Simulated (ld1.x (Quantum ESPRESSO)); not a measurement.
# Germanium: generating and testing a PAW potential

Aim: build the potential from the settings below, then test how well it stands in for the atom: other configurations, scattering, ghost states and the plane-wave cutoff that it needs.

Program: ld1.x (Quantum ESPRESSO) 7.5. Reference atom: PBE, scalar-relativistic, spherical and spin-unpolarised. All values are calculated.

## (1) The design

Typed settings, in words:

* element: germanium (Ge, Z = 32)
* type: PAW
* frozen core: [Ar]
* valence charge: 14
* reference configuration: 3d10 4s2 4p2
* partial waves: 4s (bound): rcut 1.50, rcutus 2.02 bohr; 4s channel at 4.45 Ry: rcut 1.50, rcutus 2.02 bohr; 4p (bound): rcut 2.02, rcutus 2.70 bohr; 4p channel at 1.45 Ry: rcut 2.02, rcutus 2.70 bohr; 3d (bound): rcut 1.24, rcutus 1.36 bohr; 3d channel at -0.75 Ry: rcut 1.24, rcutus 1.36 bohr; 4f channel at 0.05 Ry: rcut 1.92, rcutus 2.08 bohr
* local potential: all-electron potential smoothed inside 2.18 bohr (lloc = -1)
* core correction: Bessel-smoothed model core, default radius (core density twice the valence density)
* augmentation charge: BESSEL, radius 1.14 bohr

The outer shells as boxes (Hund's rule for the drawing; the calculation is spin-unpolarised):

```
[Ar] core
3d [↑↓][↑↓][↑↓][↑↓][↑↓]
4s [↑↓]
4p [↑ ][↑ ][  ]
```

The nodes and maxima of the atom's own shells, from an earlier all-electron run, set the scale for the radii.

All-electron outer shells of the reference configuration (PBE, scalar-relativistic, ld1.x):

| shell | level (eV) | outermost node (bohr) | outermost maximum (bohr) |
| --- | --- | --- | --- |
| 3s | -168.49 | 0.26 | 0.54 |
| 3p | -115.62 | 0.23 | 0.54 |
| 3d | -29.31 | – | 0.50 |
| 4s | -11.73 | 0.77 | 1.75 |
| 4p | -3.90 | 0.82 | 2.22 |

## (2) The generation run

The input, Ge.in:

```
 &input
   title='Ge', zed=32., rel=1, dft='PBE', iswitch=3,
   config='[Ar] 3d10 4s2 4p2 4f-2',
   nld=4, rlderiv=2.95, eminld=-4.0, emaxld=5.0, deld=0.02
 /
 &inputp
   pseudotype=3, lpaw=.true., tm=.true., lloc=-1, rcloc=2.18,
   nlcc=.true., new_core_ps=.true.,
   which_augfun='BESSEL', rmatch_augfun=1.14,
   file_pseudopw='Ge.UPF', file_wfcaegen='ae.wfc', file_wfcncgen='nc.wfc', file_beta='beta', file_chi='chi', file_wfcusgen='us.wfc'
 /
7
4S  1  0   2.00   0.00  1.50  2.02  0.0
4S  1  0   0.00   4.45  1.50  2.02  0.0
4P  2  1   2.00   0.00  2.02  2.70  0.0
4P  2  1   0.00   1.45  2.02  2.70  0.0
3D  3  2  10.00   0.00  1.24  1.36  0.0
3D  3  2   0.00  -0.75  1.24  1.36  0.0
4F  4  3  -2.00   0.05  1.92  2.08  0.0
 &test
   configts(1)='3d10 4s2 4p2'
 /
```

Started as:

```
$ ld1.x < Ge.in > Ge.out
```

The output, Ge.out (without the banner and most projector matrices):

```text
     Program LD1 v.7.5

     !!!!!!!!!!!!!!!!!!! WARNING !!!!!!!!!!!!!!!!!!!!!!!
     Message from routine ld1_readin:
     US requires at least two energies per channel 4F
     !!!!!!!!!!!!!!!!!!!!!!!!!!!!!!!!!!!!!!!!!!!!!!!!!!!
     --------------------------- All-electron run ----------------------------

     Ge
     scalar relativistic calculation

     atomic number is 32.00
     dft =PBE   lsd =0 sic =0 latt =0  beta=0.20 tr2=1.0E-14
     Exchange-correlation= PBE
                           (   1   4   3   4   0   0   0)
     mesh =1207 r(mesh) = 100.41023 a.u. xmin = -7.00 dx = 0.01250
     1 Ry =  13.60569312 eV, c = 137.03599908

     n l     nl                  e(Ry)          e(Ha)          e(eV)
     1 0     1S 1( 2.00)      -805.6314      -402.8157    -10961.1741
     2 0     2S 1( 2.00)      -100.8250       -50.4125     -1371.7939
     2 1     2P 1( 6.00)       -88.1036       -44.0518     -1198.7111
     3 0     3S 1( 2.00)       -12.3839        -6.1919      -168.4909
     3 1     3P 1( 6.00)        -8.4979        -4.2490      -115.6205
     3 2     3D 1(10.00)        -2.1543        -1.0772       -29.3109
     4 0     4S 1( 2.00)        -0.8622        -0.4311       -11.7311
     4 1     4P 1( 2.00)        -0.2863        -0.1431        -3.8953

     final scf error:  3.0E-15 reached in  36 iterations

     Etot =   -4197.669992 Ry,   -2098.834996 Ha,  -57112.209742 eV

     Ekin =    4273.695468 Ry,    2136.847734 Ha,   58146.589038 eV
     Encl =  -10116.689522 Ry,   -5058.344761 Ha, -137644.573051 eV
     Eh   =    1804.321722 Ry,     902.160861 Ha,   24549.047641 eV
     Exc  =    -158.997660 Ry,     -79.498830 Ha,   -2163.273369 eV

     normalization and overlap integrals

     s(1S/1S) =  1.000000  <r> =   0.0470  <r2> =    0.0030  r(max) =   0.0309
     s(2S/2S) =  1.000000  <r> =   0.2100  <r2> =    0.0520  r(max) =   0.1754
     s(2P/2P) =  1.000000  <r> =   0.1837  <r2> =    0.0414  r(max) =   0.1418
     s(3S/3S) =  1.000000  <r> =   0.6242  <r2> =    0.4495  r(max) =   0.5402
     s(3P/3P) =  1.000000  <r> =   0.6470  <r2> =    0.4929  r(max) =   0.5402
     s(3D/3D) =  1.000000  <r> =   0.7365  <r2> =    0.6969  r(max) =   0.5012
     s(4S/4S) =  1.000000  <r> =   2.1162  <r2> =    5.1841  r(max) =   1.7494
     s(4P/4P) =  1.000000  <r> =   2.8993  <r2> =   10.0650  r(max) =   2.2184

     ------------------------ End of All-electron run ------------------------

     --------------------- Generating PAW atomic setup --------------------

      Generating local potential from pseudized AE potential:
      Matching radius rcloc =   2.1800

      Local pseudo, rcloc= 2.191 Estimated cut-off energy=     5.09 Ry

      Computing core charge for nlcc:

       r > 0.29 : true rho core
      Core charge pseudized with two Bessel functions
      Integrated core pseudo-charge :  14.88
      Wfc-us  4S rcutus= 2.032  Estimated cut-off energy=    11.28 Ry
      Wfc-us  4S rcutus= 2.032  Estimated cut-off energy=    25.31 Ry
      Wfc-us  4P rcutus= 2.676  Estimated cut-off energy=    10.75 Ry
      Wfc-us  4P rcutus= 2.676  Estimated cut-off energy=    19.20 Ry
      Wfc-us  3D rcutus= 1.362  Estimated cut-off energy=    64.14 Ry
      Wfc-us  3D rcutus= 1.362  Estimated cut-off energy=   106.52 Ry
      Wfc-us  4F rcutus= 2.084  Estimated cut-off energy=    31.92 Ry

     Required augmentation: BESSEL   radius:    1.140000
     Suggested rho cutoff for augmentation: 118.19 Ry

     Estimated PAW energy = -315.213394 Ryd

     The PAW screened D coefficients
     1.22968     0.88536     0.00000     0.00000     0.00000     0.00000
     0.00000
     0.88536     1.03705     0.00000     0.00000     0.00000     0.00000
     0.00000
     0.00000     0.00000     0.22354     0.25123     0.00000     0.00000
     0.00000
     0.00000     0.00000     0.25123     0.25187     0.00000     0.00000
     0.00000
     0.00000     0.00000     0.00000     0.00000    -4.63726    -3.08005
     0.00000
     0.00000     0.00000     0.00000     0.00000    -3.08005    -3.14397
     0.00000
     0.00000     0.00000     0.00000     0.00000     0.00000     0.00000
    -0.03619

     The PAW descreened D coefficients (US)
    -0.89091    -0.41393     0.00000     0.00000     0.00000     0.00000
     0.00000
    -0.41393     0.34021     0.00000     0.00000     0.00000     0.00000
     0.00000
     0.00000     0.00000    -0.67051    -0.84941     0.00000     0.00000
     0.00000
     0.00000     0.00000    -0.84941    -1.16035     0.00000     0.00000
     0.00000
     0.00000     0.00000     0.00000     0.00000    -3.27040    -2.85546
     0.00000
     0.00000     0.00000     0.00000     0.00000    -2.85546    -3.39900
     0.00000
     0.00000     0.00000     0.00000     0.00000     0.00000     0.00000
    -0.07980

     ------------------- End of pseudopotential generation -------------------

     [... the all-electron block is printed once more ...]


     Computing logarithmic derivative in   2.93889
     Computing logarithmic derivative in   2.93889
     Computing the partial wave expansion
     R is outside the sphere for l=    0 j= 0.00
     R is outside the sphere for l=    0 j= 0.00
     R is outside the sphere for l=    1 j= 0.00
     R is outside the sphere for l=    1 j= 0.00
     R is outside the sphere for l=    2 j= 0.00
     R is outside the sphere for l=    2 j= 0.00
     R is outside the sphere for l=    3 j= 0.00

     ---------------------- Testing the pseudopotential ----------------------

     Ge
     scalar relativistic calculation

     atomic number is 32.00   valence charge is 14.00
     dft = SLA  PW   PBX  PBC   lsd =0 sic =0 latt =0  beta=0.20 tr2=1.0E-14
     mesh =1207 r(mesh) = 100.41023 xmin = -7.00 dx = 0.01250

     n l     nl             e AE (Ry)        e PS (Ry)    De AE-PS (Ry)
     3 2     3D   1(10.00)       -2.15431       -2.15431       -0.00000
     1 0     4S   1( 2.00)       -0.86222       -0.86223        0.00000
     2 1     4P   1( 2.00)       -0.28630       -0.28630        0.00000

     eps = 4.4E-15  iter =  3

     Etot =   -4197.669992 Ry,   -2098.834996 Ha,  -57112.209742 eV
     Etotps =  -315.213364 Ry,    -157.606682 Ha,   -4288.696295 eV

     Ekin =     314.095486 Ry,     157.047743 Ha,    4273.486798 eV
     Encl =    -640.925043 Ry,    -320.462522 Ha,   -8720.229454 eV
     Ehrt =     170.613853 Ry,      85.306927 Ha,    2321.319728 eV
     Ecxc =    -158.997660 Ry,     -79.498830 Ha,   -2163.273368 eV
     (Ecc =     -65.344042 Ry,     -32.672021 Ha,    -889.050977 eV)

     ---------------------- End of pseudopotential test ----------------------
```

Run time: 1.8 s. Hardware: 1 thread of Neoverse-V2, shared host. This counts the later configuration tests of the new file too.

Partial waves on a coarse radial grid (AE all-electron, PS pseudo):

| r (bohr) | 3d AE | 3d PS | 4s AE | 4s PS |
| --- | --- | --- | --- | --- |
| 0.135 | 0.3005 | 0.0096 | 0.2116 | 0.1064 |
| 0.270 | 0.8267 | 0.0702 | -0.0583 | 0.2104 |
| 0.405 | 1.1042 | 0.2026 | -0.3210 | 0.3096 |
| 0.540 | 1.1472 | 0.3846 | -0.3154 | 0.4021 |
| 0.675 | 1.0656 | 0.5626 | -0.1483 | 0.4860 |
| 0.810 | 0.9374 | 0.6801 | 0.0686 | 0.5599 |
| 0.945 | 0.8013 | 0.7075 | 0.2749 | 0.6229 |
| 1.080 | 0.6740 | 0.6547 | 0.4458 | 0.6745 |
| 1.215 | 0.5615 | 0.5607 | 0.5752 | 0.7143 |
| 1.350 | 0.4652 | 0.4652 | 0.6653 | 0.7426 |
| 1.485 | 0.3840 | 0.3840 | 0.7217 | 0.7598 |
| 1.620 | 0.3164 | 0.3164 | 0.7508 | 0.7663 |
| 1.755 | 0.2603 | 0.2603 | 0.7582 | 0.7627 |
| 1.890 | 0.2140 | 0.2140 | 0.7491 | 0.7497 |
| 2.025 | 0.1758 | 0.1758 | 0.7277 | 0.7277 |
| 2.160 | 0.1443 | 0.1443 | 0.6975 | 0.6975 |
| 2.295 | 0.1184 | 0.1184 | 0.6613 | 0.6613 |
| 2.430 | 0.0971 | 0.0971 | 0.6215 | 0.6215 |
| 2.565 | 0.0796 | 0.0796 | 0.5798 | 0.5798 |
| 2.700 | 0.0652 | 0.0652 | 0.5376 | 0.5376 |
| 2.835 | 0.0534 | 0.0534 | 0.4959 | 0.4959 |
| 2.970 | 0.0437 | 0.0437 | 0.4553 | 0.4553 |
| 3.105 | 0.0358 | 0.0358 | 0.4164 | 0.4164 |
| 3.240 | 0.0293 | 0.0293 | 0.3796 | 0.3796 |
| 3.375 | 0.0240 | 0.0240 | 0.3451 | 0.3451 |
| 3.510 | 0.0197 | 0.0197 | 0.3129 | 0.3129 |

## (3) Testing the new file in other configurations

The input, Ge.test.in:

```
 &input
   title='Ge', zed=32., rel=1, dft='PBE', iswitch=2,
   config='[Ar] 3d10 4s2 4p2 4f-2'
 /
 &test
   file_pseudo='Ge.UPF', nconf=8,
   configts(1)='3d10 4s2 4p2',
   configts(2)='3d10 4s2 4p1',
   configts(3)='3d10 4s2 4p0',
   configts(4)='3d10 4s1 4p0',
   configts(5)='3d10 4s1 4p2',
   configts(6)='3d10 4s0 4p4',
   configts(7)='3d10 4s2 4p2.3',
   configts(8)='3d10 4s2 4p1.5'
 /
```

Started as:

```
$ ld1.x < Ge.test.in > Ge.test.out
```

Ge.test.out, the pseudopotential blocks, each with the warnings that came before it:

```text
     ---------------------- Testing the pseudopotential ----------------------

     Ge
     scalar relativistic calculation

     atomic number is 32.00   valence charge is 14.00
     dft =SLA  PW   PBX  PBC   lsd =0 sic =0 latt =0  beta=0.20 tr2=1.0E-14
     mesh =1207 r(mesh) = 100.41023 xmin = -7.00 dx = 0.01250

     n l     nl             e AE (Ry)        e PS (Ry)    De AE-PS (Ry)
     3 2     3D   1(10.00)       -2.15431       -2.15431       -0.00000
     1 0     4S   1( 2.00)       -0.86222       -0.86223        0.00000
     2 1     4P   1( 2.00)       -0.28630       -0.28630        0.00000

     eps = 4.4E-15  iter =  3

     Etot =   -4197.669992 Ry,   -2098.834996 Ha,  -57112.209742 eV
     Etotps =  -315.213364 Ry,    -157.606682 Ha,   -4288.696295 eV

     Ekin =     314.095486 Ry,     157.047743 Ha,    4273.486798 eV
     Encl =    -640.925043 Ry,    -320.462522 Ha,   -8720.229454 eV
     Ehrt =     170.613853 Ry,      85.306927 Ha,    2321.319728 eV
     Ecxc =    -158.997660 Ry,     -79.498830 Ha,   -2163.273368 eV
     (Ecc =     -65.344042 Ry,     -32.672021 Ha,    -889.050977 eV)

     ---------------------- End of pseudopotential test ----------------------

     ---------------------- Testing the pseudopotential ----------------------

     Ge
     [...]
     n l     nl             e AE (Ry)        e PS (Ry)    De AE-PS (Ry)
     3 2     3D   1(10.00)       -2.81637       -2.81931        0.00295
     1 0     4S   1( 2.00)       -1.45956       -1.45940       -0.00017
     2 1     4P   1( 1.00)       -0.82628       -0.82614       -0.00014

     eps = 4.9E-15  iter = 15

     Etot =   -4197.122869 Ry,   -2098.561434 Ha,  -57104.765750 eV
     Etotps =  -314.666320 Ry,    -157.333160 Ha,   -4281.253388 eV
     dEtot_ae =       0.547123 Ry
     dEtot_ps =       0.547044 Ry,   Delta E=       0.000080 Ry

     [...]
     ---------------------- End of pseudopotential test ----------------------

     Warning: n=3, l=2 expected 0 nodes, found 1
     ---------------------- Testing the pseudopotential ----------------------

     Ge
     [...]
     n l     nl             e AE (Ry)        e PS (Ry)    De AE-PS (Ry)
     3 2     3D   1(10.00)       -3.61570       -3.61904        0.00334
     1 0     4S   1( 2.00)       -2.14976       -2.14963       -0.00013
     2 1     4P   1( 0.00)       -1.45571       -1.45574        0.00003

     eps = 7.6E-15  iter = 14

     Etot =   -4195.988126 Ry,   -2097.994063 Ha,  -57089.326796 eV
     Etotps =  -313.531424 Ry,    -156.765712 Ha,   -4265.812345 eV
     dEtot_ae =       1.681865 Ry
     dEtot_ps =       1.681939 Ry,   Delta E=      -0.000074 Ry

     [...]
     ---------------------- End of pseudopotential test ----------------------

     ---------------------- Testing the pseudopotential ----------------------

     Ge
     [...]
     n l     nl             e AE (Ry)        e PS (Ry)    De AE-PS (Ry)
     3 2     3D   1(10.00)       -4.63739       -4.64323        0.00583  !
     1 0     4S   1( 1.00)       -2.97339       -2.97372        0.00033
     2 1     4P   1( 0.00)       -2.20993       -2.20956       -0.00038

     eps = 7.8E-16  iter = 12

     Etot =   -4193.431031 Ry,   -2096.715516 Ha,  -57054.535744 eV
     Etotps =  -310.974007 Ry,    -155.487004 Ha,   -4231.016909 eV
     dEtot_ae =       4.238961 Ry
     dEtot_ps =       4.239357 Ry,   Delta E=      -0.000396 Ry

     [...]
     ---------------------- End of pseudopotential test ----------------------

     ---------------------- Testing the pseudopotential ----------------------

     Ge
     [...]
     n l     nl             e AE (Ry)        e PS (Ry)    De AE-PS (Ry)
     3 2     3D   1(10.00)       -2.94373       -2.94579        0.00206
     1 0     4S   1( 1.00)       -1.53157       -1.53161        0.00004
     2 1     4P   1( 2.00)       -0.88375       -0.88362       -0.00013

     eps = 5.3E-15  iter = 12

     Etot =   -4196.482228 Ry,   -2098.241114 Ha,  -57096.049396 eV
     Etotps =  -314.025541 Ry,    -157.012771 Ha,   -4272.535149 eV
     dEtot_ae =       1.187763 Ry
     dEtot_ps =       1.187822 Ry,   Delta E=      -0.000059 Ry

     [...]
     ---------------------- End of pseudopotential test ----------------------

     ---------------------- Testing the pseudopotential ----------------------

     Ge
     [...]
     n l     nl             e AE (Ry)        e PS (Ry)    De AE-PS (Ry)
     3 2     3D   1(10.00)       -2.40106       -2.39530       -0.00576  !
     1 0     4S   1( 0.00)       -0.99555       -0.99578        0.00023
     2 1     4P   1( 4.00)       -0.38263       -0.38289        0.00026

     eps = 1.4E-15  iter = 19

     Etot =   -4196.479660 Ry,   -2098.239830 Ha,  -57096.014458 eV
     Etotps =  -314.022926 Ry,    -157.011463 Ha,   -4272.499562 eV
     dEtot_ae =       1.190331 Ry
     dEtot_ps =       1.190438 Ry,   Delta E=      -0.000107 Ry

     [...]
     ---------------------- End of pseudopotential test ----------------------

     ---------------------- Testing the pseudopotential ----------------------

     Ge
     [...]
     n l     nl             e AE (Ry)        e PS (Ry)    De AE-PS (Ry)
     3 2     3D   1(10.00)       -1.99138       -1.99040       -0.00098
     1 0     4S   1( 2.00)       -0.70960       -0.70972        0.00012
     2 1     4P   1( 2.30)       -0.14906       -0.14919        0.00013

     eps = 6.0E-15  iter = 10

     Etot =   -4197.734933 Ry,   -2098.867466 Ha,  -57113.093307 eV
     Etotps =  -315.278322 Ry,    -157.639161 Ha,   -4289.580099 eV
     dEtot_ae =      -0.064941 Ry
     dEtot_ps =      -0.064958 Ry,   Delta E=       0.000018 Ry

     [...]
     ---------------------- End of pseudopotential test ----------------------

     ---------------------- Testing the pseudopotential ----------------------

     Ge
     [...]
     n l     nl             e AE (Ry)        e PS (Ry)    De AE-PS (Ry)
     3 2     3D   1(10.00)       -2.46527       -2.46690        0.00163
     1 0     4S   1( 2.00)       -1.14653       -1.14638       -0.00016
     2 1     4P   1( 1.50)       -0.54268       -0.54251       -0.00017

     eps = 3.5E-15  iter = 14

     Etot =   -4197.464058 Ry,   -2098.732029 Ha,  -57109.407861 eV
     Etotps =  -315.007455 Ry,    -157.503728 Ha,   -4285.894769 eV
     dEtot_ae =       0.205934 Ry
     dEtot_ps =       0.205908 Ry,   Delta E=       0.000026 Ry

     [...]
     ---------------------- End of pseudopotential test ----------------------
```

Energies count from the reference configuration 3d10 4s2 4p2; the error is all-electron less pseudo. A star marks tests that logged a warning.

| valence configuration | charge | ΔE all-electron (eV) | error AE − PS (meV) |
| --- | --- | --- | --- |
| 3d10 4s2 4p1 | +1 | 7.444 | +1.1 |
| 3d10 4s2 4p0 * | +2 | 22.883 | -1.0 |
| 3d10 4s1 4p0 | +3 | 57.674 | -5.4 |
| 3d10 4s1 4p2 | +1 | 16.160 | -0.8 |
| 3d10 4s0 4p4 | 0 | 16.195 | -1.5 |
| 3d10 4s2 4p2.3 | -0.3 | -0.884 | +0.2 |
| 3d10 4s2 4p1.5 | +0.5 | 2.802 | +0.4 |

## (4) Does it scatter like the atom?

Taken from the files of the generation run. The phase is arctan(r·u′/u) with u = r·R, unwrapped, with energies in Ry. A pole is an energy at which the radial function vanishes at the test radius. The pseudo phase is shifted by a multiple of π to meet the all-electron one at the reference energy. Levels narrower than the energy grid can be missing from the poles. Left out: p, where the overlap operator is not positive , so their phases aren't trusted. The last column is the largest difference on the grid between −1 and +1 Ry.

| channel | radius (bohr) | reference (Ry) | poles AE | poles PS | window around the reference with phases within 0.05 rad (Ry) | largest difference near zero (rad) |
| --- | --- | --- | --- | --- | --- | --- |
| s | 2.94 | -0.86 | -0.36 | -0.36 | the whole range | 0.000 |
| d | 2.94 | -2.15 | -2.14, 2.33 | -2.14, 2.35 | below 4.3 | 0.002 |
| f | 2.94 | 0.05 | 3.70 | 3.75 | the whole range | 0.000 |

Phases (rad) along the scan:

| E (Ry) | d AE | d PS | s AE | s PS |
| --- | --- | --- | --- | --- |
| -4.00 | 1.402 | 1.402 | 1.380 | 1.380 |
| -3.52 | 1.391 | 1.391 | 1.362 | 1.362 |
| -3.04 | 1.377 | 1.377 | 1.338 | 1.338 |
| -2.56 | 1.357 | 1.357 | 1.303 | 1.303 |
| -2.08 | -1.762 | -1.762 | 1.240 | 1.240 |
| -1.60 | -1.821 | -1.821 | 1.088 | 1.088 |
| -1.12 | -1.864 | -1.864 | 0.135 | 0.135 |
| -0.64 | -1.931 | -1.931 | -1.410 | -1.410 |
| -0.16 | -2.060 | -2.060 | -1.635 | -1.635 |
| 0.32 | -2.410 | -2.410 | -1.743 | -1.744 |
| 0.80 | -3.578 | -3.576 | -1.851 | -1.851 |
| 1.28 | -4.359 | -4.357 | -2.026 | -2.027 |
| 1.76 | -4.588 | -4.586 | -2.494 | -2.498 |
| 2.24 | -4.696 | -4.694 | -3.688 | -3.692 |
| 2.72 | -4.772 | -4.769 | -4.292 | -4.293 |
| 3.20 | -4.843 | -4.838 | -4.489 | -4.489 |
| 3.68 | -4.937 | -4.926 | -4.582 | -4.583 |
| 4.16 | -5.118 | -5.084 | -4.640 | -4.640 |
| 4.64 | -5.745 | -5.562 | -4.680 | -4.680 |

## (5) Plane-wave convergence, by spherical Bessel functions

A separate test, outside the generator: the pseudo-atom's Hamiltonian at the reference potential is diagonalised in spherical Bessel functions j_l(qr) that vanish at 20 bohr, with q² up to the cutoff.

No cutoffs are read. The overlap operator is not positive in p (lowest eigenvalue -0.151), so the test is not defined there. The ghost test is not conclusive.

## (6) Summary of results

| quantity | value |
| --- | --- |
| cutoffs | not determined |
| bound ghosts | not determined |
| largest test error (AE − PS) | -5.4 meV, for 3d10 4s1 4p0 |
| largest phase difference near zero energy, channels read | 0.002 rad |
| lowest eigenvalue of the overlap (Bessel basis) | -0.151 (p) |

What this shows: The overlap operator is not positive definite in p, so a plane-wave run would break down once the basis is large enough. The worst unpolarised test, 3d10 4s1 4p0, is off by 5.4 meV on 57.7 eV; by total energies transferability rates as good. No cutoffs are read. Ghosts could not be judged. Near zero energy the phases of the channels with partial waves that could be evaluated agree within 0.002 rad.
